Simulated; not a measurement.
# SnO: the cost of one run

Program: an electronic-structure code. Level of theory: DFT PBE+D3(BJ), scalar-relativistic, plane waves, PAW. These are calculated values, not measurements.

6 further runs of the same task are left out: 6 set aside as unsound or not needed.

### Step 1. Starting point

The structure is orthorhombic, space group Pmm2 (No. 25). Conventional cell: a = 3.376 Å, b = 22.827 Å, c = 3.940 Å, α = 90.00°, β = 90.00°, γ = 90.00°. Sn (site symmetry m) is surrounded by 3 O at 2.14 to 2.17 Å. O (site symmetry m) has 3 Sn at 2.14 to 2.17 Å as nearest neighbours.

As a file:

```cif
data_structure
_symmetry_space_group_name_H-M 'Pmm2'
_symmetry_Int_Tables_number 25
_cell_length_a 3.3763
_cell_length_b 22.8268
_cell_length_c 3.9397
_cell_angle_alpha 90.000
_cell_angle_beta 90.000
_cell_angle_gamma 90.000
_cell_volume 303.63
loop_
_atom_site_label
_atom_site_type_symbol
_atom_site_symmetry_multiplicity
_atom_site_Wyckoff_symbol
_atom_site_fract_x
_atom_site_fract_y
_atom_site_fract_z
_atom_site_occupancy
Sn1 Sn 2 h 0.50000 0.59200 0.12895 1
Sn2 Sn 2 g 0.00000 0.70868 0.62895 1
O1 O 2 g 0.00000 0.62118 0.43105 1
O2 O 2 h 0.50000 0.67949 0.93105 1
```

This is the geometry of the first run shown, built on a cell relaxed beforehand with the same method.

### Step 2. The scan

Atoms count from 1 in the order of the input.

The upper layer of a bilayer is slid over the lower one; relaxed at each slide: nothing; the origin of the map has Sn6 above Sn1; the distance between the facing planes is held at 4.20 Å.

First coordinate, slide of the upper layer along the first cell vector, from Sn6 above Sn1: 8 values from 0.000 to 0.875, periodic. Second coordinate, slide of the upper layer along the second cell vector, from Sn6 above Sn1: 8 values from 0.000 to 0.875, periodic.

Nothing else is relaxed. Points are written as (first, second).

The two vectors of the plane (Å): (3.940, 0.000, 0.000); (0.000, 3.376, 0.000).

### Step 3. Grid point (0/8, 0/8) of the map's two axes

A dipole layer in the vacuum cancels the field that periodic copies would set up if the slab's two faces differ.

input.yaml

```yaml
crystal:
  lattice:
    - [3.9397224397, 0.0, 0.0]
    - [0.0, 3.376290605, 0.0]
    - [0.0, 0.0, 22.826813296]
  atoms:
    - { symbol: Sn, position: [0.1289478484, 0.25, 0.3138154483] }
    - { symbol: Sn, position: [0.6289478484, 0.75, 0.1971365841] }
    - { symbol: O, position: [0.4310521516, 0.75, 0.2846288212] }
    - { symbol: O, position: [-0.0689478484, 0.25, 0.2263232112] }
    - { symbol: Sn, position: [-0.3710521516, -0.25, 0.6144884577] }
    - { symbol: Sn, position: [0.1289478484, 0.25, 0.4978095935] }
    - { symbol: O, position: [-0.0689478484, 0.25, 0.5853018306] }
    - { symbol: O, position: [-0.5689478484, -0.25, 0.5269962206] }
basis:
  ecutwfc: 420
kpoints:
  mp_grid: { grid: [7, 8, 1] }
hamiltonian:
  xc: pbe
  pseudopotentials: { kind: paw, paw: { folder: soft_1 } }
  dispersion: d3bj
scf:
  occupations: { method: gaussian, width: 0.05 }
output:
  forces: true
  eigenvalues: true
efield:
  axis: 3
  dipole_correction: true
  ramp_width: 0.04
```

Command:

```
dft run input.yaml --threads 2 --pin off --max-ram 6144MiB --backend cpu --events-out ev --progress --plain --runs-dir out
```

**Question.** How long does this run take on 2 threads of Arm Neoverse N1, shared host, and how much memory does it need?

About 34 s, with a peak of 0.58 GiB.
